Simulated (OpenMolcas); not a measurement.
# Al: a chain of runs

Wanted: a series of 9 runs (ROHF/def2-TZVP, CASSCF(3,4)/def2-TZVP, CASPT2(3,4)/def2-TZVP, CASPT2[IPEA 0](3,4)/def2-TZVP, SC-NEVPT2(3,4)/def2-TZVP, PC-NEVPT2(3,4)/def2-TZVP, MC-PDFT[tPBE](3,4)/def2-TZVP, MC-PDFT[ftPBE](3,4)/def2-TZVP, and more) of Al. 

The results are computed with OpenMolcas 26.06.

52 further runs of the same task are left out: 52 set aside as unsound or not needed.

### Step 1. The energy at ROHF/def2-TZVP (run 1)

Contents of step1.inp:

```
&GATEWAY
  BasLib
  $CurrDir
  Coord
  1
  angstrom
  Al       0.000000       0.000000       0.000000
  Basis
  def2-TZVP
  Group
  NoSym

&SEWARD

&SCF
  UHF
  Spin
  2
  PrOrbitals
  1 2

&RASSCF
  FileOrb
  $Project.UnaOrb
  Spin
  2
  Nactel
  1 0 0
  Inactive
  6
  Ras2
  1
  OutOrbitals
  Canonical
  OrbListing
  Few
```

The basis set def2-TZVP is read from a file made from the Basis Set Exchange's data (not shown).

On the command line:

```console
$ export MOLCAS_MEM=1860
$ pymolcas step1.inp > step1.log
```

Standard output:

```text
--- Start Module: gateway ---
[...]
--- Stop Module: gateway /rc=_RC_ALL_IS_WELL_ ---
[...]
      Basis functions           37
[...]
--- Start Module: scf ---
[...]
       Convergence after   9 Iterations
[...]
::    Total SCF energy                               -241.8743493300
[...]
      Total spin, S                                     0.5099201895
[...]
--- Stop Module: scf /rc=_RC_ALL_IS_WELL_ ---
--- Start Module: rasscf ---
[...]
      Number of active orbitals                  1
[...]
      Spin quantum number                      0.5
[...]
      Active orbitals                            1
[...]
      Number of CSFs                             1
[...]
      Number of root(s) required                 1
[...]
      Convergence after  9 iterations
[...]
      printout of CI-coefficients larger than  0.05 for root  1
      energy=    -241.870456
      conf/sym  1     Coeff  Weight
             1  u   1.00000 1.00000
      Natural orbitals and occupation numbers for root  1
      sym 1:   1.000000
      ************************************************************************************************************************
      *                                                    Final results                                                     *
[...]
::    RASSCF root number  1 Total energy:   -241.87045558
[...]
      Total electronic charge=   13.000000
      Total            charge=   -0.000000
[...]
      Dipole Moment (debye):
      Origin of the operator (angstrom)=    0.0000    0.0000    0.0000
                   X= -5.5410E-16               Y=  1.4141E-15               Z= -9.9441E-16           Total=  1.8154E-15
      Quadrupole Moment (debye*angstrom):
[...]
--- Stop Module: rasscf /rc=_RC_ALL_IS_WELL_ ---
[...]
```

Run time: 2.5 s. Hardware: 1 thread of Arm Neoverse V1, shared host; peak memory 0.37 GiB.

### Step 2. The Al atom: a single-point energy at CASSCF(3,4)/def2-TZVP (run 2)

Contents of step2.inp:

```
&GATEWAY
  BasLib
  $CurrDir
  Coord
  1
  angstrom
  Al       0.000000       0.000000       0.000000
  Basis
  def2-TZVP
  Group
  NoSym

&SEWARD

&RASSCF
  FileOrb
  $CurrDir/step1.RasOrb
  Spin
  2
  Nactel
  3 0 0
  Inactive
  5
  Ras2
  4
  OrbListing
  Few
```

The basis set def2-TZVP is read from a file made from the Basis Set Exchange's data (not shown).

Run the same way, it converges to -241.89443 Eh (log not shown).

Runs 3 to 8 aren't shown in full; the table further down has their settings and results.

### Step 3. The Al atom: the energy at MRCI(3,4)/def2-TZVP (run 9)

Contents of step9.inp:

```
&GATEWAY
 BASLIB = $CurrDir
 COORD
 1
 angstrom
 Al       0.000000       0.000000       0.000000
 BASIS = def2-TZVP
 GROUP = NoSym

&SEWARD

&RASSCF
 FILEORB = $CurrDir/step2.RasOrb
 SPIN = 2
 NACTEL = 3 0 0
 INACTIVE = 5
 RAS2 = 4
 ORBLISTING = Few

&MOTRA
 LUMORB
 FROZEN = 5

&GUGA
 ELECTRONS = 3
 SPIN = 2
 INACTIVE = 0
 ACTIVE = 4
 CIALL = 1

&MRCI
 SDCI
```

The basis set def2-TZVP is read from a file made from the Basis Set Exchange's data (not shown).

Run the same way, it converges to -241.92607 Eh (log not shown).

### Step 4. The series

| run | level | active rule | inactive | energy (Eh) | dipole moment (D) of the reference | wall time |
| --- | --- | --- | --- | --- | --- | --- |
| 1 | ROHF/def2-TZVP | – | – | -241.870456 | 0.00 | 2.5 s |
| 2 | CASSCF(3,4)/def2-TZVP | full valence | 5 | -241.894434 | 0.00 | 1.9 s |
| 3 | CASPT2(3,4)/def2-TZVP | full valence | 5 | -241.915380 | 0.00 | 1.8 s |
| 4 | CASPT2[IPEA 0](3,4)/def2-TZVP | full valence | 5 | -241.920501 | 0.00 | 1.9 s |
| 5 | SC-NEVPT2(3,4)/def2-TZVP | full valence | 5 | -241.917500 | 0.00 | 1.8 s |
| 6 | PC-NEVPT2(3,4)/def2-TZVP | full valence | 5 | -241.917617 | 0.00 | 1.8 s |
| 7 | MC-PDFT[tPBE](3,4)/def2-TZVP | full valence | 5 | -242.220524 | 0.00 | 2 s |
| 8 | MC-PDFT[ftPBE](3,4)/def2-TZVP | full valence | 5 | -242.278255 | 0.00 | 2 s |
| 9 | MRCI(3,4)/def2-TZVP | full valence | 5 | -241.926068 | 0.00 | 2 s |

### Step 5. Summary of results

```
                                      quantity          value
                  Al atom, run 9: total energy  -241.92607 Eh
Al atom, run 9: dipole moment (CASSCF density)         0.00 D
```

**Reading.** Below the ROHF energy at the same shape and in the same basis (def2-TZVP): CASSCF(3,4) -24.0 mEh; CASPT2(3,4) -44.9 mEh; CASPT2[IPEA 0](3,4) -50.0 mEh; SC-NEVPT2(3,4) -47.0 mEh; PC-NEVPT2(3,4) -47.2 mEh; MRCI(3,4) -55.6 mEh. Active-space methods hold only the correlation inside their space unless a perturbation or CI step follows. All runs together took 18 s, the longest 2.5 s.
